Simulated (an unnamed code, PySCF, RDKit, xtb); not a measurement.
**Isomers of CH8ClPSi2, a sample narrowed down**

A sample of isomers of CH8ClPSi2 is drawn. Aim: find which of them has the lowest free energy at 298.15 K, then its properties. The sample is small against all isomers, and the most stable one of this formula need not be in it.

Plan: many cheap relaxations first (GFN2-xTB), then density-functional screening, relaxation at B3LYP-D3(BJ)/def2-SVP, vibrations (at GFN2-xTB) and a final energy. The numbers are computed, not measured.

### Step 1. Possible bonding patterns

Isomers were taken from a list of plausible structures; this is a sample, not all of them. That gives 11 candidates.

| label | SMILES | spin |
| --- | --- | --- |
| c022 | [SiH3][P@H][SiH2]CCl | singlet |
| c098 | C[Si@]([SiH3])(P)Cl | singlet |
| c112 | [SiH3]C[Si@H](P)Cl | singlet |
| c114 | P[SiH2]C[SiH2]Cl | singlet |
| c221 | [SiH3][Si@H](P)CCl | singlet |
| c593 | C[SiH2][Si@H](P)Cl | singlet |
| c658 | [SiH3][C@H](Cl)[SiH2]P | singlet |
| c659 | C[Si@H](P)[SiH2]Cl | singlet |
| c719 | C[Si@@H](Cl)[P@@H][SiH3] | singlet |
| c753 | P[SiH2][SiH2]CCl | singlet |
| c811 | C[Si@H](Cl)[SiH2]P | singlet |

Candidates are built by distance geometry, with a force field where one applies, in up to four conformers (letters a to d).

### Step 2. Search with GFN2-xTB

All 38 starts are relaxed the same way. One of them, c022c (taken from a list of plausible isomers, embedded by distance geometry and MMFF94), in full:

start.xyz reads:

```xyz
13
c022c
C      0.180091     2.202317    -0.328222
Cl     1.443500     2.309758     0.875458
P      1.168211    -0.901875    -1.310918
Si    -0.903116    -1.461456    -0.958045
Si     0.695300     1.279579    -1.788729
H     -1.004770    -2.951458    -0.662603
H     -1.804329    -1.162378    -2.179583
H     -1.446293    -0.721543     0.240108
H      1.292836    -1.332275    -2.575492
H      1.913987     1.797211    -2.421920
H     -0.322206     1.249264    -2.840791
H     -0.058279     3.297728    -0.631424
H     -0.721595     1.854000     0.138705
```

Started as:

```console
$ xtb start.xyz --gfn 2 --opt
```

What it wrote (excerpt; [...] marks lines left out):

```text
* xtb version 6.7.1
[...]
          :  # basis functions                  52          :
[...]
          :  # electrons                        32          :
[...]
          :  Hamiltonian                  GFN2-xTB          :
[...]
          :  net charge                          0          :
          :  unpaired electrons                  0          :
[...]
   *** convergence criteria satisfied after 16 iterations ***
[...]
   *** GEOMETRY OPTIMIZATION CONVERGED AFTER 23 ITERATIONS ***
[...]
   *** convergence criteria satisfied after 3 iterations ***
[...]
         ::                     SUMMARY                     ::
         :::::::::::::::::::::::::::::::::::::::::::::::::::::
         :: total energy             -16.743454590184 Eh    ::
         :: gradient norm              0.000970921874 Eh/a0 ::
         :: HOMO-LUMO gap              4.189609573014 eV    ::
         ::.................................................::
         :: SCC energy               -16.863909831376 Eh    ::
         :: -> isotropic ES            0.032877757446 Eh    ::
         :: -> anisotropic ES          0.001346343603 Eh    ::
         :: -> anisotropic XC          0.004315757111 Eh    ::
         :: -> dispersion             -0.011813373858 Eh    ::
         :: repulsion energy           0.120455241192 Eh    ::
         :: add. restraining           0.000000000000 Eh    ::
         :: total charge               0.000000000000 e     ::
         :::::::::::::::::::::::::::::::::::::::::::::::::::::
[...]
        16        2.0000           -0.3763535             -10.2411 (HOMO)
        17                         -0.2223881              -6.0515 (LUMO)
[...]
          | TOTAL ENERGY              -16.743454590184 Eh   |
          | GRADIENT NORM               0.000970921874 Eh/α |
          | HOMO-LUMO GAP               4.189609573014 eV   |
           -------------------------------------------------
[...]
```

### Step 3. What the search left

38 of the 38 relaxations converged. 38 distinct structures remain, the lowest 22 here:

| label | start | SMILES after | spin | energy (kcal/mol) |
| --- | --- | --- | --- | --- |
| c719c | drawn | C[Si@@H](Cl)[P@@H][SiH3] | singlet | 0.0 |
| c719a | drawn | C[Si@@H](Cl)[P@@H][SiH3] | singlet | 0.3 |
| c719b | drawn | C[Si@@H](Cl)[P@@H][SiH3] | singlet | 0.6 |
| c114d | drawn | P[SiH2]C[SiH2]Cl | singlet | 6.0 |
| c114a | drawn | P[SiH2]C[SiH2]Cl | singlet | 6.2 |
| c114b | drawn | P[SiH2]C[SiH2]Cl | singlet | 6.3 |
| c114c | drawn | P[SiH2]C[SiH2]Cl | singlet | 7.1 |
| c112d | drawn | [SiH3]C[Si@H](P)Cl | singlet | 8.1 |
| c112b | drawn | [SiH3]C[Si@H](P)Cl | singlet | 8.5 |
| c112c | drawn | [SiH3]C[Si@H](P)Cl | singlet | 9.1 |
| c112a | drawn | [SiH3]C[Si@H](P)Cl | singlet | 9.2 |
| c659c | drawn | C[Si@H](P)[SiH2]Cl | singlet | 11.4 |
| c811d | drawn | C[Si@H](Cl)[SiH2]P | singlet | 11.5 |
| c659a | drawn | C[Si@H](P)[SiH2]Cl | singlet | 11.5 |
| c811a | drawn | C[Si@H](Cl)[SiH2]P | singlet | 11.6 |
| c811b | drawn | C[Si@H](Cl)[SiH2]P | singlet | 12.0 |
| c811c | drawn | C[Si@H](Cl)[SiH2]P | singlet | 12.0 |
| c593b | drawn | C[SiH2][Si@H](P)Cl | singlet | 12.1 |
| c659b | drawn | C[Si@H](P)[SiH2]Cl | singlet | 12.4 |
| c593c | drawn | C[SiH2][Si@H](P)Cl | singlet | 12.5 |
| c593d | drawn | C[SiH2][Si@H](P)Cl | singlet | 13.0 |
| c098a | drawn | C[Si@]([SiH3])(P)Cl | singlet | 13.3 |

### Step 4. Second filter: single points

A choice of the minima (the low ones first, few conformers of a pattern, up to a cap) and the lowest that fell apart get a single point at r2SCAN-D4/def2-SVP on the tight-binding geometry, and one at HF/STO-3G for comparison. The lowest singlets are also tried as triplets at the same geometry (label ending in t). Within 30 kcal/mol but not screened, among others: c719b, c114b, c114c, c112c, c112a, c811b, c811c, c659b, c593d, c593a. The first, c719c:

input.yaml reads:

```yaml
crystal:
  periodic: [false, false, false]
  atoms:
    - symbol: C
      position_ang: [2.178058, 0.185206, -0.563614]
    - symbol: Cl
      position_ang: [0.722912, -2.242232, -2.036083]
    - symbol: P
      position_ang: [-1.108359, 0.655892, -1.710587]
    - symbol: Si
      position_ang: [0.937115, -0.230556, -1.948920]
    - symbol: Si
      position_ang: [-1.750264, -0.052908, 0.310111]
    - symbol: H
      position_ang: [2.267595, 1.259422, -0.432066]
    - symbol: H
      position_ang: [3.164643, -0.203900, -0.797234]
    - symbol: H
      position_ang: [1.871771, -0.242555, 0.387930]
    - symbol: H
      position_ang: [1.451134, 0.220581, -3.245130]
    - symbol: H
      position_ang: [-0.645433, 1.889356, -1.299805]
    - symbol: H
      position_ang: [-2.929722, 0.737059, 0.659658]
    - symbol: H
      position_ang: [-2.071484, -1.471195, 0.179309]
    - symbol: H
      position_ang: [-0.728034, 0.125632, 1.347601]
basis:
  gaussian: {orbitals: def2-SVP}
total_charge: 0
hamiltonian: {xc: {name: r2SCAN}, dispersion: d4}
scf: {lower_state_search: off}
```

Started as:

```console
$ dft run input.yaml --threads 2 --pin off --max-ram 4350MiB --events-out events.jsonl --progress --plain --runs-dir runs
```

What it wrote (excerpt; [...] marks lines left out):

```text
Warning: RAYON_NUM_THREADS=2 ignored (pool sized by the plan → 2); use --threads N
Functional definition: r2SCAN
  name "r2SCAN"
[...]
1416 factors; their error is unknown
[...]
mean field -38719.80774403 eV, -1422.9266893648 hartree, gradient 2.9e-6 eV, S^2 0.000000; 0 other end points of the search recorded, 0 dependent functions left out
reference -38719.80775517 eV, -1422.9266897743 hartree; 37, 37 occupied and 89, 89 virtual orbitals, 1416 factors
Total energy: -38719.90914742 eV, -1422.9304158707 hartree
Checks for a lower state left out: stability, starts, cluster_reference, orbital_swaps, neighbouring_geometries, increment
```

It took 2.9 s on 2 threads of Intel Xeon at 2.70GHz, shared host.

Relative energies in kcal/mol, each column from its lowest structure that stays in one piece:

| label | SMILES | spin | GFN2-xTB | HF/STO-3G | r2SCAN-D4/def2-SVP |
| --- | --- | --- | --- | --- | --- |
| c719a | C[Si@@H](Cl)[P@@H][SiH3] | singlet | 0.3 | 0.0 | 0.0 |
| c719c | C[Si@@H](Cl)[P@@H][SiH3] | singlet | 0.0 | 0.0 | 0.3 |
| c098a | C[Si@]([SiH3])(P)Cl | singlet | 13.3 | 0.5 | 5.1 |
| c811a | C[Si@H](Cl)[SiH2]P | singlet | 11.6 | 0.7 | 6.1 |
| c811d | C[Si@H](Cl)[SiH2]P | singlet | 11.5 | 1.5 | 6.6 |
| c112b | [SiH3]C[Si@H](P)Cl | singlet | 8.5 | 5.4 | 6.7 |
| c112d | [SiH3]C[Si@H](P)Cl | singlet | 8.1 | 6.1 | 6.8 |
| c114d | P[SiH2]C[SiH2]Cl | singlet | 6.0 | 7.0 | 7.2 |
| c114a | P[SiH2]C[SiH2]Cl | singlet | 6.2 | 6.5 | 7.6 |
| c593c | C[SiH2][Si@H](P)Cl | singlet | 12.5 | 1.7 | 7.7 |
| c593b | C[SiH2][Si@H](P)Cl | singlet | 12.1 | 1.8 | 8.0 |
| c659c | C[Si@H](P)[SiH2]Cl | singlet | 11.4 | 2.8 | 8.3 |
| c659a | C[Si@H](P)[SiH2]Cl | singlet | 11.5 | 3.3 | 9.2 |
| c098at | C[Si@]([SiH3])(P)Cl | triplet | – | – | 122.7 |
| c719at | C[Si@@H](Cl)[P@@H][SiH3] | triplet | – | – | 128.6 |

### Step 5. Relaxing the best candidates

6 candidates are relaxed at B3LYP-D3(BJ)/def2-SVP (chosen among the lowest in one piece, one conformer a pattern). The first, c719a:

input.yaml reads:

```yaml
crystal:
  periodic: [false, false, false]
  atoms:
    - symbol: C
      position_ang: [-0.165892, 0.620082, 2.623362]
    - symbol: Cl
      position_ang: [1.010122, -1.432343, 0.459517]
    - symbol: P
      position_ang: [-2.341944, -0.637283, 0.406408]
    - symbol: Si
      position_ang: [-0.261095, 0.102847, 0.798328]
    - symbol: Si
      position_ang: [-3.444461, 1.281869, 0.123478]
    - symbol: H
      position_ang: [-0.452200, -0.201968, 3.274874]
    - symbol: H
      position_ang: [-0.833504, 1.451301, 2.829045]
    - symbol: H
      position_ang: [0.840809, 0.923305, 2.895055]
    - symbol: H
      position_ang: [0.179245, 1.202376, -0.069981]
    - symbol: H
      position_ang: [-2.136525, -0.885672, -0.936991]
    - symbol: H
      position_ang: [-4.781224, 0.928274, -0.349971]
    - symbol: H
      position_ang: [-3.509437, 1.939898, 1.427934]
    - symbol: H
      position_ang: [-2.807198, 2.186627, -0.837074]
basis:
  gaussian: {orbitals: def2-SVP}
relax: {f_tol: 0.006}
scf: {lower_state_search: "off"}
hamiltonian: {xc: {name: B3LYP}, dispersion: d3bj}
total_charge: 0
```

Started as:

```console
$ dft run input.yaml --threads 2 --pin off --max-ram 4350MiB --events-out events.jsonl --progress --plain --runs-dir runs
```

What it wrote (excerpt; [...] marks lines left out):

```text
Warning: RAYON_NUM_THREADS=2 ignored (pool sized by the plan → 2); use --threads N
[...]
Functional definition: B3LYP
  name "B3LYP"
[...]
1294 factors; integrals over basis functions are off by at most 4.4e-4 eV
[...]
mean field -38725.34982118 eV, -1423.1303569436 hartree, gradient 3.4e-6 eV, S^2 0.000000; 0 other end points of the search recorded, 0 dependent functions left out
[...]
Atom 9 at    -2.145518    -0.843697    -1.095438 Å, force     0.000731    -0.000210    -0.001047 eV/Å
Atom 10 at    -4.633030     1.109477    -0.490092 Å, force     0.001225    -0.000073     0.000656 eV/Å
Atom 11 at    -3.710895     1.575009     1.713650 Å, force     0.000296    -0.000253    -0.000924 eV/Å
Atom 12 at    -2.540452     2.328429    -0.266118 Å, force    -0.000609    -0.000980     0.000482 eV/Å
Dipole moment:    -0.126894     0.359989     0.063846 e Å
Checks for a lower state left out: stability, starts, cluster_reference, orbital_swaps, neighbouring_geometries, increment
```

Run time: 89 s. Hardware: 2 threads of Intel Xeon at 2.70GHz, shared host.

Energy change by step (eV): 0.0000, -0.1233, -0.1360, -0.1388, -0.1407, -0.1416, -0.1419, -0.1426, -0.1433, -0.1436, -0.1441, -0.1440, -0.1446, -0.1450, -0.1451, -0.1453, -0.1454, -0.1454, -0.1454, -0.1455, -0.1455.

After the run. Bond lengths: C1–Si4 1.873 Å, Cl2–Si4 2.089 Å, P3–Si4 2.267 Å, P3–Si5 2.277 Å, C1–H6 1.101 Å, C1–H7 1.102 Å, C1–H8 1.101 Å, Si4–H9 1.488 Å, P3–H10 1.429 Å, Si5–H11 1.490 Å, Si5–H12 1.491 Å, Si5–H13 1.494 Å. Some angles: C1–Si4–Cl2 109.1°, C1–Si4–P3 109.3°, Cl2–Si4–P3 107.7°, Si4–P3–Si5 95.7°, C1–Si4–H9 111.2°, Cl2–Si4–H9 106.8°, P3–Si4–H9 112.6°, Si4–C1–H6 110.5°, Si4–C1–H7 110.7°, Si4–C1–H8 110.4°.

### Step 6. The relaxed candidates

| label | spin | r2SCAN-D4/def2-SVP (kcal/mol) | B3LYP-D3(BJ)/def2-SVP, relaxed (kcal/mol) | time |
| --- | --- | --- | --- | --- |
| c719a | singlet | 0.0 | 0.0 | 89 s |
| c098a | singlet | 5.1 | 4.5 | 58 s |
| c811a | singlet | 6.1 | 4.9 | 52 s |
| c112b | singlet | 6.7 | 5.7 | 84 s |
| c114d | singlet | 7.2 | 5.7 | 95 s |
| c593c | singlet | 7.7 | 6.5 | 65 s |

c719a: Bond lengths: C1–Si4 1.873 Å, Cl2–Si4 2.089 Å, P3–Si4 2.267 Å, P3–Si5 2.277 Å, C1–H6 1.101 Å, C1–H7 1.102 Å, C1–H8 1.101 Å, Si4–H9 1.488 Å, P3–H10 1.429 Å, Si5–H11 1.490 Å, Si5–H12 1.491 Å, Si5–H13 1.494 Å. Some angles: C1–Si4–Cl2 109.1°, C1–Si4–P3 109.3°, Cl2–Si4–P3 107.7°, Si4–P3–Si5 95.7°, C1–Si4–H9 111.2°, Cl2–Si4–H9 106.8°, P3–Si4–H9 112.6°, Si4–C1–H6 110.5°, Si4–C1–H7 110.7°, Si4–C1–H8 110.4°.

c098a: Bond lengths: C1–Si4 1.879 Å, Cl2–Si4 2.102 Å, P3–Si4 2.277 Å, Si4–Si5 2.345 Å, C1–H6 1.101 Å, C1–H7 1.102 Å, C1–H8 1.101 Å, Si5–H9 1.495 Å, Si5–H10 1.493 Å, Si5–H11 1.492 Å, P3–H12 1.433 Å, P3–H13 1.429 Å. Some angles: C1–Si4–Cl2 108.5°, C1–Si4–P3 108.9°, C1–Si4–Si5 113.1°, Cl2–Si4–P3 106.2°, Cl2–Si4–Si5 106.3°, P3–Si4–Si5 113.3°, Si4–C1–H6 110.4°, Si4–C1–H7 110.4°, Si4–C1–H8 110.6°, Si4–P3–H12 92.9°.

c811a: Bond lengths: C1–Si4 1.878 Å, Cl2–Si4 2.103 Å, P3–Si5 2.281 Å, Si4–Si5 2.346 Å, C1–H6 1.101 Å, C1–H7 1.103 Å, C1–H8 1.101 Å, Si4–H9 1.492 Å, Si5–H10 1.493 Å, Si5–H11 1.495 Å, P3–H12 1.430 Å, P3–H13 1.431 Å. Some angles: C1–Si4–Cl2 108.6°, C1–Si4–Si5 114.8°, Cl2–Si4–Si5 105.0°, P3–Si5–Si4 111.4°, C1–Si4–H9 110.5°, Cl2–Si4–H9 107.0°, Si5–Si4–H9 110.5°, Si4–C1–H6 110.6°, Si4–C1–H7 110.2°, Si4–C1–H8 110.6°.

c112b: Bond lengths: C1–Si4 1.895 Å, C1–Si5 1.872 Å, Cl2–Si5 2.092 Å, P3–Si5 2.269 Å, Si4–H6 1.492 Å, Si4–H7 1.493 Å, Si4–H8 1.488 Å, C1–H9 1.105 Å, C1–H10 1.104 Å, Si5–H11 1.488 Å, P3–H12 1.432 Å, P3–H13 1.429 Å. Some angles: Si4–C1–Si5 115.6°, C1–Si5–Cl2 109.2°, C1–Si5–P3 110.2°, Cl2–Si5–P3 106.6°, C1–Si4–H6 109.9°, C1–Si4–H7 109.7°, C1–Si4–H8 110.5°, Si4–C1–H9 108.7°, Si4–C1–H10 108.6°, Si5–C1–H9 107.4°.

### Step 7. Vibrations and thermal terms

The lowest few in one piece go on as finalists (c593c drops out). In this search the thermal terms come from GFN2-xTB at its own nearest minimum. The first, c719a:

start.xyz reads:

```xyz
13
c719a
C     -0.241106     0.747197     2.480192
Cl     1.072180    -1.586365     0.672572
P     -2.338028    -0.796921     0.319986
Si    -0.266957     0.014794     0.756843
Si    -3.377338     1.229251     0.302638
H     -0.590389     0.008560     3.218272
H     -0.895712     1.632493     2.536548
H      0.780901     1.054198     2.752413
H      0.183041     1.006886    -0.257481
H     -2.145518    -0.843697    -1.095438
H     -4.633030     1.109477    -0.490092
H     -3.710895     1.575009     1.713650
H     -2.540452     2.328429    -0.266118
```

Started as:

```console
$ xtb start.xyz --gfn 2 --ohess tight
```

What it wrote (excerpt; [...] marks lines left out):

```text
[...]
         ::                     SUMMARY                     ::
         :::::::::::::::::::::::::::::::::::::::::::::::::::::
         :: total energy             -16.791884751964 Eh    ::
         :: gradient norm              0.000352348741 Eh/a0 ::
         :: HOMO-LUMO gap              4.410624083154 eV    ::
         ::.................................................::
         :: SCC energy               -16.924766159756 Eh    ::
         :: -> isotropic ES            0.035212370792 Eh    ::
         :: -> anisotropic ES          0.001218452758 Eh    ::
         :: -> anisotropic XC          0.004764512260 Eh    ::
         :: -> dispersion             -0.011153225995 Eh    ::
         :: repulsion energy           0.132881407792 Eh    ::
         :: add. restraining           0.000000000000 Eh    ::
         :: total charge               0.000000000000 e     ::
         :::::::::::::::::::::::::::::::::::::::::::::::::::::
[...]
          | TOTAL ENERGY              -16.791884751996 Eh   |
          | TOTAL ENTHALPY            -16.700568390199 Eh   |
          | TOTAL FREE ENERGY         -16.747823927172 Eh   |
          | GRADIENT NORM               0.000352387644 Eh/α |
[...]
```

### Step 8. Zero-point energy and free-energy terms

As xtb prints them, at 298.15 K, with its own treatment of low modes:

| label | SMILES | spin | lowest mode (cm⁻¹) | zero-point (kcal/mol) | G − E (kcal/mol) |
| --- | --- | --- | --- | --- | --- |
| c719a | C[Si@@H](Cl)[P@@H][SiH3] | singlet | 24 | 50.3 | 27.6 |
| c098a | C[Si@]([SiH3])(P)Cl | singlet | 33 | 50.1 | 26.8 |
| c811a | C[Si@H](Cl)[SiH2]P | singlet | 13 | 50.4 | 27.4 |
| c112b | [SiH3]C[Si@H](P)Cl | singlet | 35 | 49.0 | 26.4 |
| c114d | P[SiH2]C[SiH2]Cl | singlet | 33 | 49.3 | 27.4 |

### Step 9. Last filter: a higher level

Each finalist gets a single point at CCSD(T)/def2-SVP + MP2/def2-TZVPP - MP2/def2-SVP.

c719a, CCSD(T)/def2-SVP:

input.yaml reads:

```yaml
crystal:
  periodic: [false, false, false]
  atoms:
    - {symbol: C, position_ang: [-0.241106, 0.747197, 2.480192]}
    - {symbol: Cl, position_ang: [1.072180, -1.586365, 0.672572]}
    - {symbol: P, position_ang: [-2.338028, -0.796921, 0.319986]}
    - {symbol: Si, position_ang: [-0.266957, 0.014794, 0.756843]}
    - {symbol: Si, position_ang: [-3.377338, 1.229251, 0.302638]}
    - {symbol: H, position_ang: [-0.590389, 0.008560, 3.218272]}
    - {symbol: H, position_ang: [-0.895712, 1.632493, 2.536548]}
    - {symbol: H, position_ang: [0.780901, 1.054198, 2.752413]}
    - {symbol: H, position_ang: [0.183041, 1.006886, -0.257481]}
    - {symbol: H, position_ang: [-2.145518, -0.843697, -1.095438]}
    - {symbol: H, position_ang: [-4.633030, 1.109477, -0.490092]}
    - {symbol: H, position_ang: [-3.710895, 1.575009, 1.713650]}
    - {symbol: H, position_ang: [-2.540452, 2.328429, -0.266118]}
basis:
  gaussian:
    orbitals: def2-SVP
correlation:
  method: ccsd_t
  frozen_orbitals: {C: 1, H: 0, P: 5, Cl: 5, Si: 5}
```

Started as:

```console
$ dft run input.yaml --threads 2 --pin off --max-ram 4350MiB --events-out events.jsonl --progress --plain --runs-dir runs
```

What it wrote (excerpt; [...] marks lines left out):

```text
Warning: RAYON_NUM_THREADS=2 ignored (pool sized by the plan → 2); use --threads N
Functional definition: HF
  name "HF"
[...]
1212 factors; integrals over basis functions are off by at most 1.2e-3 eV
[...]
mean field -38646.67546543 eV, -1420.2391276970 hartree, gradient 1.1e-6 eV, S^2 0.000000; 0 other end points of the search recorded, 0 dependent functions left out
21 core orbitals not correlated: weight in the atoms' cores, before any rotation towards them, 1.000 or more for the frozen orbitals, at most 0.000 for the correlated occupied ones
reference -38646.67546543 eV, -1420.2391276970 hartree; 16, 16 occupied and 89, 89 virtual orbitals, 1212 factors
second order -16.27877509 eV of doubles, -0.00000000 eV of singles
cycle   1  -17.82726253 eV  change    -1.5e0 eV  update   9.7e-2
[...]
cycle   8  -18.44118162 eV  change   -2.2e-5 eV  update   3.9e-5
perturbative correction -0.52477891 eV, -0.0192852693 hartree
Total energy: -38665.64142596 eV, -1420.9361138910 hartree
```

It took 16 s on 2 threads of Intel Xeon at 2.70GHz, shared host; peak memory 0.64 GiB.

### Step 10. c719a at MP2/def2-TZVPP

input.yaml, as its differences from that of step 9:

```diff
@@ -18,5 +18,5 @@
   gaussian:
-    orbitals: def2-SVP
+    orbitals: def2-TZVPP
 correlation:
-  method: ccsd_t
+  method: mp2
   frozen_orbitals: {C: 1, H: 0, P: 5, Cl: 5, Si: 5}
```

Started as:

```console
$ dft run input.yaml --threads 2 --pin off --max-ram 4350MiB --events-out events.jsonl --progress --plain --runs-dir runs
```

What it wrote (excerpt; [...] marks lines left out):

```text
Warning: RAYON_NUM_THREADS=2 ignored (pool sized by the plan → 2); use --threads N
Functional definition: HF
  name "HF"
[...]
1773 factors; integrals over basis functions are off by at most 1.2e-3 eV
[...]
mean field -38661.07645615 eV, -1420.7683543445 hartree, gradient 1.4e-6 eV, S^2 0.000000; 0 other end points of the search recorded, 0 dependent functions left out
21 core orbitals not correlated: weight in the atoms' cores, before any rotation towards them, 1.000 or more for the frozen orbitals, at most 0.000 for the correlated occupied ones
reference -38661.07645615 eV, -1420.7683543445 hartree; 16, 16 occupied and 274, 274 virtual orbitals, 1773 factors
second order -21.09777496 eV of doubles, -0.00000000 eV of singles
Total energy: -38682.17423110 eV, -1421.5436832736 hartree
```

It took 17 s on 2 threads of Intel Xeon at 2.70GHz, shared host; peak memory 0.92 GiB.

(Part 1 of 2 ends here.)
